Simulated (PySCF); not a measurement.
# C3H6BrFSi: core binding energies at several levels of theory, part 3 of 4

PySCF 2.14.0. Atoms count from 0.

**7. X-ray photoelectron lines: HF, X2C**

Job settings and geometry (Å):

```
{"job": {"kind": "xps", "xc": "HF"}, "charge": 0, "multiplicity": 1}
C      1.994447    -0.180102    -0.533513
C      0.990288     0.517967     0.001960
C     -0.108871    -0.057312     0.836780
Si    -1.684858    -0.235728    -0.147851
F     -2.850867    -0.833500     0.808767
Br    -2.346962     1.758606    -0.852192
H      2.748146     0.301967    -1.160676
H      2.104818    -1.255457    -0.358830
H      0.921542     1.592351    -0.206842
H     -0.331663     0.574559     1.713383
H      0.153680    -1.062558     1.209369
H     -1.554341    -1.136089    -1.318551
```

Method: delta-SCF UKS HF, pcX-2 on the ionised atom, pcseg-1 elsewhere, spin-free X2C.

Log:

```text
ground state, core basis on atom 0 (C), 162 functions
  cycle   1  E = -3102.97442773  |g| = 5.73e-01
  cycle   2  E = -3103.05174755  |g| = 3.17e-01
  cycle   3  E = -3103.07192196  |g| = 6.52e-02
  cycle   4  E = -3103.07335817  |g| = 1.55e-02
  cycle   5  E = -3103.07344191  |g| = 3.13e-03
  cycle   6  E = -3103.07344826  |g| = 9.20e-04
  cycle   7  E = -3103.07344893  |g| = 2.47e-04
  E(ground) = -3103.07344893 Eh
hole in C 1s of atom 0
  cycle   1  E = -3091.82922430  |g| = 1.49e+00
  cycle   2  E = -3092.16104018  |g| = 8.48e-01
  cycle   3  E = -3092.39706561  |g| = 1.18e-01
  cycle   4  E = -3092.40435561  |g| = 3.67e-02
  cycle   5  E = -3092.40555191  |g| = 2.09e-02
  cycle   6  E = -3092.40673122  |g| = 1.27e-02
  cycle   7  E = -3092.40734610  |g| = 9.30e-03
  cycle   8  E = -3092.40770483  |g| = 6.70e-03
  cycle   9  E = -3092.40800995  |g| = 2.58e-03
  cycle  10  E = -3092.40805253  |g| = 9.07e-04
  cycle  11  E = -3092.40805519  |g| = 3.95e-04
  E(ion) = -3092.40805519 Eh   <S^2> = 0.8700   hole on atom = 1.000   binding energy = 290.220 eV
ground state, core basis on atom 1 (C), 162 functions
  cycle   1  E = -3103.07542927  |g| = 2.69e-02
  cycle   2  E = -3103.07550279  |g| = 6.06e-03
  cycle   3  E = -3103.07551008  |g| = 3.43e-03
  cycle   4  E = -3103.07551289  |g| = 3.47e-04
  E(ground) = -3103.07551289 Eh
hole in C 1s of atom 1
  cycle   1  E = -3091.81412857  |g| = 1.50e+00
  cycle   2  E = -3092.10942248  |g| = 8.97e-01
  cycle   3  E = -3092.37647691  |g| = 1.35e-01
  cycle   4  E = -3092.38555187  |g| = 3.86e-02
  cycle   5  E = -3092.38694343  |g| = 2.34e-02
  cycle   6  E = -3092.38853867  |g| = 1.82e-02
  cycle   7  E = -3092.39002552  |g| = 1.55e-02
  cycle   8  E = -3092.39153958  |g| = 1.27e-02
  cycle   9  E = -3092.39310194  |g| = 5.91e-03
  cycle  10  E = -3092.39330461  |g| = 1.95e-03
  cycle  11  E = -3092.39331243  |g| = 7.84e-04
  cycle  12  E = -3092.39331490  |g| = 4.38e-04
  E(ion) = -3092.39331490 Eh   <S^2> = 1.0395   hole on atom = 1.000   binding energy = 290.677 eV
ground state, core basis on atom 2 (C), 162 functions
  cycle   1  E = -3103.07492032  |g| = 2.73e-02
  cycle   2  E = -3103.07500564  |g| = 4.74e-03
  cycle   3  E = -3103.07501161  |g| = 2.14e-03
  cycle   4  E = -3103.07501281  |g| = 3.85e-04
  E(ground) = -3103.07501281 Eh
hole in C 1s of atom 2
  cycle   1  E = -3091.82338592  |g| = 1.50e+00
  cycle   2  E = -3092.16454275  |g| = 8.01e-01
  cycle   3  E = -3092.38157026  |g| = 1.17e-01
  cycle   4  E = -3092.38746063  |g| = 3.01e-02
  cycle   5  E = -3092.38807271  |g| = 1.56e-02
  cycle   6  E = -3092.38847942  |g| = 8.50e-03
  cycle   7  E = -3092.38864953  |g| = 3.42e-03
  cycle   8  E = -3092.38867556  |g| = 1.74e-03
  cycle   9  E = -3092.38868375  |g| = 1.36e-03
  cycle  10  E = -3092.38869009  |g| = 1.29e-03
  cycle  11  E = -3092.38869866  |g| = 1.26e-03
  cycle  12  E = -3092.38871771  |g| = 1.21e-03
  cycle  13  E = -3092.38880052  |g| = 9.23e-04
  cycle  14  E = -3092.38885555  |g| = 5.70e-04
  cycle  15  E = -3092.38884862  |g| = 5.05e-04
  cycle  16  E = -3092.38885657  |g| = 1.52e-04
  E(ion) = -3092.38885657 Eh   <S^2> = 0.8209   hole on atom = 1.000   binding energy = 290.785 eV
ground state, core basis on atom 3 (Si), 173 functions
  cycle   1  E = -3103.15261592  |g| = 7.86e-02
  cycle   2  E = -3103.15301688  |g| = 1.15e-02
  cycle   3  E = -3103.15304223  |g| = 4.08e-03
  cycle   4  E = -3103.15304678  |g| = 1.07e-03
  cycle   5  E = -3103.15304724  |g| = 3.53e-04
  E(ground) = -3103.15304724 Eh
hole in Si 1s of atom 3
  cycle   1  E = -3034.12671112  |g| = 4.32e+00
  cycle   2  E = -3035.01819240  |g| = 1.06e+00
  cycle   3  E = -3035.15930168  |g| = 1.82e-01
  cycle   4  E = -3035.17305405  |g| = 6.03e-02
  cycle   5  E = -3035.17473394  |g| = 1.13e-02
  cycle   6  E = -3035.17484234  |g| = 5.14e-03
  cycle   7  E = -3035.17488113  |g| = 1.86e-03
  cycle   8  E = -3035.17489026  |g| = 9.34e-04
  cycle   9  E = -3035.17489317  |g| = 6.27e-04
  cycle  10  E = -3035.17489491  |g| = 4.83e-04
  E(ion) = -3035.17489491 Eh   <S^2> = 0.7548   hole on atom = 1.000   binding energy = 1849.780 eV
hole in Si 2p of atom 3
  cycle   1  E = -3098.84708293  |g| = 1.21e+00
  cycle   2  E = -3099.10047296  |g| = 4.77e-01
  cycle   3  E = -3099.16388786  |g| = 8.24e-02
  cycle   4  E = -3099.16723203  |g| = 2.62e-02
  cycle   5  E = -3099.16771362  |g| = 9.56e-03
  cycle   6  E = -3099.16781880  |g| = 4.86e-03
  cycle   7  E = -3099.16786630  |g| = 1.97e-03
  cycle   8  E = -3099.16787759  |g| = 1.15e-03
  cycle   9  E = -3099.16788258  |g| = 9.37e-04
  cycle  10  E = -3099.16788595  |g| = 8.76e-04
  cycle  11  E = -3099.16788909  |g| = 8.44e-04
  cycle  12  E = -3099.16789520  |g| = 8.07e-04
  cycle  13  E = -3099.16791381  |g| = 6.90e-04
  cycle  14  E = -3099.16794341  |g| = 4.22e-04
  cycle  15  E = -3099.16795072  |g| = 2.18e-04
  E(ion) = -3099.16795072 Eh   <S^2> = 0.7743   hole on atom = 1.002   binding energy = 108.440 eV
  2p3/2 = 108.270 eV   2p1/2 = 108.867 eV
ground state, core basis on atom 4 (F), 162 functions
  cycle   1  E = -3103.12937028  |g| = 4.00e-02
  cycle   2  E = -3103.12949109  |g| = 9.92e-03
  cycle   3  E = -3103.12950420  |g| = 4.77e-03
  cycle   4  E = -3103.12950749  |g| = 6.17e-04
  cycle   5  E = -3103.12950768  |g| = 2.34e-04
  E(ground) = -3103.12950768 Eh
hole in F 1s of atom 4
  cycle   1  E = -3076.81303036  |g| = 2.56e+00
  cycle   2  E = -3077.48947528  |g| = 1.16e+00
  cycle   3  E = -3077.70841726  |g| = 7.74e-02
  cycle   4  E = -3077.71001086  |g| = 1.71e-02
  cycle   5  E = -3077.71022182  |g| = 7.90e-03
  cycle   6  E = -3077.71026480  |g| = 2.72e-03
  cycle   7  E = -3077.71027086  |g| = 7.20e-04
  cycle   8  E = -3077.71027143  |g| = 3.21e-04
  E(ion) = -3077.71027143 Eh   <S^2> = 0.7608   hole on atom = 1.000   binding energy = 691.693 eV
```

It took 54 s on 1 thread of Arm Neoverse V1, shared host; peak memory 0.67 GiB.

The holes in one table. −ε is the ground-state orbital energy:

| hole | stands for | environment | ΔSCF (eV; 2p as the shell's mean) | −ε (eV) | ⟨S²⟩ |
| --- | --- | --- | --- | --- | --- |
| C1s on C0 | C0 | terminal =CH2 carbon | 290.22 (doubtful) | 306.0 | 0.870 |
| C1s on C1 | C1 | alkene CH | 290.68 (doubtful) | 306.4 | 1.040 |
| C1s on C2 | C2 | allylic sp3 CH2 bonded to Si | 290.79 | 306.2 | 0.821 |
| Si1s on Si3 | Si3 | silicon bonded to C, Br, F, H | 1849.78 | 1878.3 | 0.755 |
| Si2p on Si3 | Si3 | silicon bonded to C, Br, F, H | 108.47 | 117.2 | 0.774 |
| F1s on F4 | F4 | fluorine bonded to Si | 691.69 | 716.1 | 0.761 |

Doubtful: the ion did not converge, its hole moved, or its ⟨S²⟩ is well above 0.75.

With the spin-orbit splitting: Si3 2p3/2 108.27, 2p1/2 108.87 eV. The table gives each 2p level as the mean over the whole 2p shell (two parts 2p3/2, one part 2p1/2), which differs a little from the single hole in the log.

**8. X-ray photoelectron lines: SCAN, X2C**

The job, as its differences from that of step 7:

```diff
@@ -1,2 +1,2 @@
-{"job": {"kind": "xps", "xc": "HF"}, "charge": 0, "multiplicity": 1}
+{"job": {"kind": "xps", "basis": "pcX-1"}, "charge": 0, "multiplicity": 1}
 C      1.994447    -0.180102    -0.533513
```

Level: delta-SCF UKS SCAN, pcX-1 on the ionised atom, pcseg-1 elsewhere, spin-free X2C.

Log:

```text
ground state, core basis on atom 0 (C), 141 functions
  cycle   1  E = -3106.44377139  |g| = 6.34e-01
  cycle   2  E = -3106.32683122  |g| = 1.03e+00
  cycle   3  E = -3106.52889750  |g| = 1.49e-01
  cycle   4  E = -3106.53333029  |g| = 3.51e-02
  cycle   5  E = -3106.53359070  |g| = 1.41e-02
  cycle   6  E = -3106.53362897  |g| = 7.35e-03
  cycle   7  E = -3106.53364440  |g| = 1.37e-03
  cycle   8  E = -3106.53364247  |g| = 1.96e-04
  E(ground) = -3106.71223750 Eh
hole in C 1s of atom 0
  cycle   1  E = -3095.28605926  |g| = 1.50e+00
  cycle   2  E = -3093.47624674  |g| = 2.03e+00
  cycle   3  E = -3095.59980225  |g| = 6.31e-01
  cycle   4  E = -3095.79508706  |g| = 3.69e-01
  cycle   5  E = -3095.84950574  |g| = 1.61e-01
  cycle   6  E = -3095.86198796  |g| = 3.27e-02
  cycle   7  E = -3095.86240170  |g| = 1.80e-02
  cycle   8  E = -3095.86252010  |g| = 5.22e-03
  cycle   9  E = -3095.86254005  |g| = 2.30e-03
  cycle  10  E = -3095.86254505  |g| = 1.19e-03
  cycle  11  E = -3095.86254558  |g| = 4.93e-04
  E(ion) = -3096.04079199 Eh   <S^2> = 0.7807   hole on atom = 1.000   binding energy = 290.385 eV
ground state, core basis on atom 1 (C), 141 functions
  cycle   1  E = -3106.53366361  |g| = 5.97e-02
  cycle   2  E = -3106.53026254  |g| = 1.26e-01
  cycle   3  E = -3106.53452223  |g| = 7.70e-03
  cycle   4  E = -3106.53453506  |g| = 4.65e-03
  cycle   5  E = -3106.53454198  |g| = 1.15e-03
  cycle   6  E = -3106.53453962  |g| = 4.01e-04
  E(ground) = -3106.71286205 Eh
hole in C 1s of atom 1
  cycle   1  E = -3095.26736688  |g| = 1.51e+00
  cycle   2  E = -3092.92965678  |g| = 2.19e+00
  cycle   3  E = -3095.52730598  |g| = 6.65e-01
  cycle   4  E = -3095.75989313  |g| = 4.09e-01
  cycle   5  E = -3095.82146698  |g| = 1.82e-01
  cycle   6  E = -3095.83765187  |g| = 5.74e-02
  cycle   7  E = -3095.83962705  |g| = 1.52e-02
  cycle   8  E = -3095.83983615  |g| = 5.71e-03
  cycle   9  E = -3095.83990801  |g| = 4.44e-03
  cycle  10  E = -3095.83995347  |g| = 3.85e-03
  cycle  11  E = -3095.83998514  |g| = 2.46e-03
  cycle  12  E = -3095.84001061  |g| = 1.21e-03
  cycle  13  E = -3095.84001662  |g| = 7.05e-04
  cycle  14  E = -3095.84001651  |g| = 3.00e-04
  E(ion) = -3096.01789628 Eh   <S^2> = 0.8237   hole on atom = 1.000   binding energy = 291.025 eV
ground state, core basis on atom 2 (C), 141 functions
  cycle   1  E = -3106.53210975  |g| = 4.56e-02
  cycle   2  E = -3106.53130092  |g| = 7.01e-02
  cycle   3  E = -3106.53252712  |g| = 1.35e-02
  cycle   4  E = -3106.53257289  |g| = 5.57e-03
  cycle   5  E = -3106.53257768  |g| = 1.01e-03
  cycle   6  E = -3106.53257941  |g| = 3.46e-04
  E(ground) = -3106.71134816 Eh
hole in C 1s of atom 2
  cycle   1  E = -3095.26968020  |g| = 1.51e+00
  cycle   2  E = -3094.39804960  |g| = 1.91e+00
  cycle   3  E = -3095.72433686  |g| = 4.81e-01
  cycle   4  E = -3095.76675925  |g| = 3.68e-01
  cycle   5  E = -3095.84044163  |g| = 6.50e-02
  cycle   6  E = -3095.84219888  |g| = 2.69e-02
  cycle   7  E = -3095.84262651  |g| = 5.49e-03
  cycle   8  E = -3095.84264372  |g| = 3.80e-03
  cycle   9  E = -3095.84264987  |g| = 1.64e-03
  cycle  10  E = -3095.84265396  |g| = 1.06e-03
  cycle  11  E = -3095.84265401  |g| = 7.35e-04
  cycle  12  E = -3095.84265752  |g| = 5.70e-04
  cycle  13  E = -3095.84265986  |g| = 4.14e-04
  E(ion) = -3096.02028674 Eh   <S^2> = 0.7683   hole on atom = 1.000   binding energy = 290.919 eV
ground state, core basis on atom 3 (Si), 153 functions
  cycle   1  E = -3106.63129850  |g| = 1.86e-01
  cycle   2  E = -3106.63096932  |g| = 6.23e-02
  cycle   3  E = -3106.63055279  |g| = 6.91e-02
  cycle   4  E = -3106.63169888  |g| = 1.71e-02
  cycle   5  E = -3106.63176468  |g| = 5.83e-03
  cycle   6  E = -3106.63177651  |g| = 8.30e-04
  cycle   7  E = -3106.63177319  |g| = 1.18e-04
  E(ground) = -3106.76899197 Eh
hole in Si 1s of atom 3
  cycle   1  E = -3037.62864085  |g| = 4.35e+00
  cycle   2  E = -3036.53469551  |g| = 2.54e+00
  cycle   3  E = -3035.16880948  |g| = 2.15e+00
  cycle   4  E = -3038.44509948  |g| = 7.69e-01
  cycle   5  E = -3038.60137695  |g| = 4.84e-01
  cycle   6  E = -3038.68253951  |g| = 9.11e-02
  cycle   7  E = -3038.68557976  |g| = 4.34e-02
  cycle   8  E = -3038.68641721  |g| = 1.73e-02
  cycle   9  E = -3038.68655858  |g| = 7.44e-03
  cycle  10  E = -3038.68658770  |g| = 1.50e-03
  cycle  11  E = -3038.68659120  |g| = 6.04e-04
  cycle  12  E = -3038.68659118  |g| = 3.92e-04
  E(ion) = -3038.83118303 Eh   <S^2> = 0.7525   hole on atom = 1.000   binding energy = 1848.682 eV
hole in Si 2p of atom 3
  cycle   1  E = -3102.29377380  |g| = 1.24e+00
  cycle   2  E = -3101.64623659  |g| = 1.45e+00
  cycle   3  E = -3102.45419071  |g| = 4.92e-01
  cycle   4  E = -3102.60799114  |g| = 1.45e-01
  cycle   5  E = -3102.61241750  |g| = 1.19e-01
  cycle   6  E = -3102.61988137  |g| = 2.05e-02
  cycle   7  E = -3102.62010786  |g| = 7.50e-03
  cycle   8  E = -3102.62013064  |g| = 4.30e-03
  cycle   9  E = -3102.62013949  |g| = 1.24e-03
  cycle  10  E = -3102.62013976  |g| = 5.97e-04
  cycle  11  E = -3102.62013974  |g| = 3.94e-04
  E(ion) = -3102.76729593 Eh   <S^2> = 0.7523   hole on atom = 1.003   binding energy = 108.892 eV
  2p3/2 = 108.749 eV   2p1/2 = 109.377 eV
ground state, core basis on atom 4 (F), 141 functions
  cycle   1  E = -3106.53094510  |g| = 5.00e-02
  cycle   2  E = -3106.53074533  |g| = 4.31e-02
  cycle   3  E = -3106.53126870  |g| = 1.63e-02
  cycle   4  E = -3106.53132409  |g| = 8.35e-03
  cycle   5  E = -3106.53134609  |g| = 1.33e-03
  cycle   6  E = -3106.53134856  |g| = 4.43e-04
  E(ground) = -3106.71265715 Eh
hole in F 1s of atom 4
  cycle   1  E = -3080.18762886  |g| = 2.57e+00
  cycle   2  E = -3079.60298114  |g| = 2.26e+00
  cycle   3  E = -3080.80425736  |g| = 6.57e-01
  cycle   4  E = -3080.97403718  |g| = 3.85e-01
  cycle   5  E = -3081.06283734  |g| = 1.27e-01
  cycle   6  E = -3081.06895152  |g| = 8.05e-02
  cycle   7  E = -3081.07242779  |g| = 8.63e-03
  cycle   8  E = -3081.07245798  |g| = 5.21e-03
  cycle   9  E = -3081.07247756  |g| = 1.13e-03
  cycle  10  E = -3081.07247701  |g| = 3.78e-04
  E(ion) = -3081.25829510 Eh   <S^2> = 0.7562   hole on atom = 1.000   binding energy = 692.648 eV
```

It took 38 s on 1 thread of Arm Neoverse V1, shared host; peak memory 0.57 GiB.

Binding energies by hole, beside the orbital energy of the ground state; the difference holds orbital relaxation and, for a density functional, its self-interaction error:

| hole | stands for | environment | ΔSCF (eV; 2p as the shell's mean) | −ε (eV) | ⟨S²⟩ |
| --- | --- | --- | --- | --- | --- |
| C1s on C0 | C0 | terminal =CH2 carbon | 290.38 | 273.7 | 0.781 |
| C1s on C1 | C1 | alkene CH | 291.02 | 274.2 | 0.824 |
| C1s on C2 | C2 | allylic sp3 CH2 bonded to Si | 290.92 | 274.1 | 0.768 |
| Si1s on Si3 | Si3 | silicon bonded to C, Br, F, H | 1848.68 | 1795.5 | 0.752 |
| Si2p on Si3 | Si3 | silicon bonded to C, Br, F, H | 108.96 | 98.2 | 0.752 |
| F1s on F4 | F4 | fluorine bonded to Si | 692.65 | 666.3 | 0.756 |

With the spin-orbit splitting: Si3 2p3/2 108.75, 2p1/2 109.38 eV. The table gives each 2p level as the mean over the whole 2p shell (two parts 2p3/2, one part 2p1/2), which differs a little from the single hole in the log.

(Part 3 of 4 ends here.)
